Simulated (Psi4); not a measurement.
**CCSD/def2-SVP run of AlGeH4Cl (SMILES [Cl][AlH][GeH3])**

Aim: the vertical singlet–triplet gap of AlGeH4Cl at CCSD/def2-SVP, from 2 runs. 

The results are computed with Psi4 1.11.

2 further runs of the same task are left out: 2 set aside as unsound or not needed.

## (1) The molecule

The species is AlGeH4Cl (7 atoms), meant as a singlet with charge 0. SMILES: `[Cl][AlH][GeH3]`. The coordinates come from a PBE0-D4/def2-TZVP relaxation.

Bond lengths: Cl1–Al2 2.102 Å, Al2–Ge3 2.467 Å, Al2–H4 1.580 Å, Ge3–H5 1.540 Å, Ge3–H6 1.540 Å, Ge3–H7 1.540 Å. Angles: Cl1–Al2–Ge3 116.8°, Cl1–Al2–H4 116.5°, Ge3–Al2–H4 126.7°, Al2–Ge3–H5 111.0°, Al2–Ge3–H6 111.0°, Al2–Ge3–H7 112.3°, H5–Ge3–H6 107.2°, H5–Ge3–H7 107.6°, H6–Ge3–H7 107.6°.

## (2) A single-point energy at CCSD/def2-SVP

The input, alclgeh4_ase.py:

```python
import numpy as np
from ase.calculators.psi4 import Psi4
from ase import Atoms

a = Atoms(['Cl', 'Al', 'Ge', 'H', 'H', 'H', 'H'], positions=[
    [-2.499300, -1.527200, -0.126900],
    [-0.425400, -1.314700, 0.144500],
    [0.501100, 0.959800, -0.093300],
    [0.379500, -2.632000, 0.480000],
    [0.225700, 1.522500, -1.499900],
    [-0.144000, 1.926400, 0.916800],
    [2.023700, 0.997300, 0.133100],
])
calc = Psi4(atoms=a, method='ccsd', basis='def2-SVP', memory='2200MB', num_threads=1, charge=0, multiplicity=1, label='alclgeh4', reference='rhf')
calc.psi4.set_options({'puream': True, 'e_convergence': 1e-09, 'd_convergence': 1e-08, 'scf_type': 'pk', 'num_frozen_docc': 19})
a.calc = calc

print(f'energy: {a.get_potential_energy():.6f} eV')
```

Launch:

```
python alclgeh4_ase.py
```

alclgeh4.dat:

```text
[...]
  Running in c1 symmetry.
[...]
  Nuclear repulsion =  276.638620203239952
[...]
  Multiplicity = 1
[...]
  Nalpha       = 33
  Nbeta        = 33
[...]
    Number of basis functions: 88
[...]
   @RHF iter   1: -2777.46837317372774   -3.17729e+00   2.42828e-02 ADIIS/DIIS
[...]
   @RHF iter  11: -2778.69438536077405   -5.91172e-12   4.26979e-09 DIIS
[...]
    Orbital Energies [Eh]
    ---------------------
    Doubly Occupied:
       1A   -405.192723     2A   -104.777121     3A    -58.496314
       4A    -52.121314     5A    -46.222425     6A    -46.222221
       7A    -46.222195     8A    -10.541142     9A     -8.015328
      10A     -8.013571    11A     -8.013326    12A     -7.176793
      13A     -5.154692    14A     -5.154591    15A     -5.154370
      16A     -4.930470    17A     -3.248773    18A     -3.247050
      19A     -3.245196    20A     -1.628295    21A     -1.628237
      22A     -1.626159    23A     -1.624590    24A     -1.624558
      25A     -1.072989    26A     -0.729684    27A     -0.571820
      28A     -0.490860    29A     -0.474373    30A     -0.467394
      31A     -0.464652    32A     -0.464464    33A     -0.379692
[...]
  @RHF Final Energy: -2778.69438536077405
   => Energetics <=
    Nuclear Repulsion Energy =            276.6386202032399524
    One-Electron Energy =               -4421.8712460974893474
    Two-Electron Energy =                1366.5382405334753457
    Total Energy =                      -2778.6943853607740493
[...]
 Multipole Moments:
 ------------------------------------------------------------------------------------
     Multipole            Electronic (a.u.)      Nuclear  (a.u.)        Total (a.u.)
 ------------------------------------------------------------------------------------
 L = 1.  Multiply by 2.5417464519 to convert [e a0] to [Debye]
 Dipole X            :          3.3477216           -2.8520298            0.4956918
 Dipole Y            :          5.5179993           -5.5384974           -0.0204981
 Dipole Z            :         -0.4126212            0.4896396            0.0770185
 Magnitude           :                                                    0.5020582
[...]
      * MP2 total energy                      = -2779.124179306479164
[...]
      * CCSD total energy                     = -2779.159510857811711
```

Standard output:

```text
energy: -75624.782273 eV
```

Wall time 23 s (1 thread of Intel Xeon Platinum 8259CL at 2.50GHz (Skylake/Cascade Lake), shared host); peak memory 0.52 GiB.

## (3) The triplet

The input, calc.dat:

```
memory 2200 MB

molecule molecule1 {
  0 3
  Cl    -2.499300    -1.527200    -0.126900
  Al    -0.425400    -1.314700     0.144500
  Ge     0.501100     0.959800    -0.093300
  H      0.379500    -2.632000     0.480000
  H      0.225700     1.522500    -1.499900
  H     -0.144000     1.926400     0.916800
  H      2.023700     0.997300     0.133100
  units angstrom
  symmetry c1
}

set globals {
  basis def2-SVP
  reference uhf
  puream true
  e_convergence 1e-09
  d_convergence 1e-08
  scf_type pk
  num_frozen_docc 19
  maxiter 100
}

E = energy("ccsd")
```

Launch:

```
psi4 -n 1 calc.dat calc.out
```

calc.out:

```text
[...]
  Running in c1 symmetry.
[...]
  Nuclear repulsion =  276.638620203239952
[...]
  Multiplicity = 3
[...]
  Nalpha       = 34
  Nbeta        = 32
[...]
    Number of basis functions: 88
[...]
   @UHF iter   1: -2777.20079298677774   -2.90971e+00   2.44507e-02 ADIIS/DIIS
[...]
   @UHF iter  19: -2778.54182201437334   -5.45697e-12   6.77566e-09 DIIS
[...]
   @S^2 Observed:                2.007156981E+00
[...]
    Orbital Energies [Eh]
    ---------------------
    Alpha Occupied:
       1A   -405.267560     2A   -104.763992     3A    -58.483623
       4A    -52.194886     5A    -46.298104     6A    -46.295091
       7A    -46.294987     8A    -10.527714     9A     -8.002208
      10A     -8.000646    11A     -8.000241    12A     -7.252739
      13A     -5.237206    14A     -5.227190    15A     -5.226612
      16A     -4.921216    17A     -3.243318    18A     -3.241151
      19A     -3.235472    20A     -1.706991    21A     -1.706373
      22A     -1.703791    23A     -1.696753    24A     -1.696498
      25A     -1.061799    26A     -0.808131    27A     -0.593766
      28A     -0.531981    29A     -0.529029    30A     -0.487603
      31A     -0.477258    32A     -0.462021    33A     -0.429404
      34A     -0.216572
[...]
  @UHF Final Energy: -2778.54182201437334
   => Energetics <=
    Nuclear Repulsion Energy =            276.6386202032399524
    One-Electron Energy =               -4419.7165557469288615
    Two-Electron Energy =                1364.5361135293155712
    Total Energy =                      -2778.5418220143733379
  UHF NO Occupations:
  HONO-2 :   32  A 1.9981961
  HONO-1 :   33  A 1.0000000
[...]
 Multipole Moments:
 ------------------------------------------------------------------------------------
     Multipole            Electronic (a.u.)      Nuclear  (a.u.)        Total (a.u.)
 ------------------------------------------------------------------------------------
 L = 1.  Multiply by 2.5417464519 to convert [e a0] to [Debye]
 Dipole X            :          3.9137359           -2.8520298            1.0617061
 Dipole Y            :          6.8222198           -5.5384974            1.2837224
 Dipole Z            :         -0.5452186            0.4896396           -0.0555789
 Magnitude           :                                                    1.6668090
[...]
      * MP2 total energy                      = -2778.960333674935555
[...]
      * CCSD total energy                     = -2778.999405345563900
[...]
```

Wall time 72 s (1 thread of Intel Xeon Platinum 8259CL at 2.50GHz (Skylake/Cascade Lake), shared host); peak memory 0.5 GiB.

## (4) Summary of results

At CCSD/def2-SVP, 19 core orbitals frozen:

| quantity | value |
| --- | --- |
| singlet: total energy | -2779.15951 Eh |
| singlet: HOMO energy (Hartree–Fock orbitals) | -10.33 eV |
| singlet: LUMO energy (Hartree–Fock orbitals) | 0.87 eV |
| singlet: HOMO–LUMO gap (Hartree–Fock orbitals) | 11.21 eV |
| singlet: correlation energy (19 core orbitals frozen) | -465.1 mEh |
| singlet: T1 diagnostic | 0.011 |
| triplet: total energy | -2778.99941 Eh |
| triplet: HOMO energy (Hartree–Fock orbitals) (highest over α and β) | -5.89 eV |
| triplet: LUMO energy (Hartree–Fock orbitals) (lowest over α and β) | -2.61 eV |
| triplet: correlation energy (19 core orbitals frozen) | -457.6 mEh |
| triplet: ⟨S²⟩ of the reference determinant | 2.007 |
| triplet: T1 diagnostic | 0.033 |
| vertical energy of the triplet above the singlet | 4.357 eV |

**Reading.** At this shape the triplet lies 4.36 eV (100 kcal/mol) above the singlet.
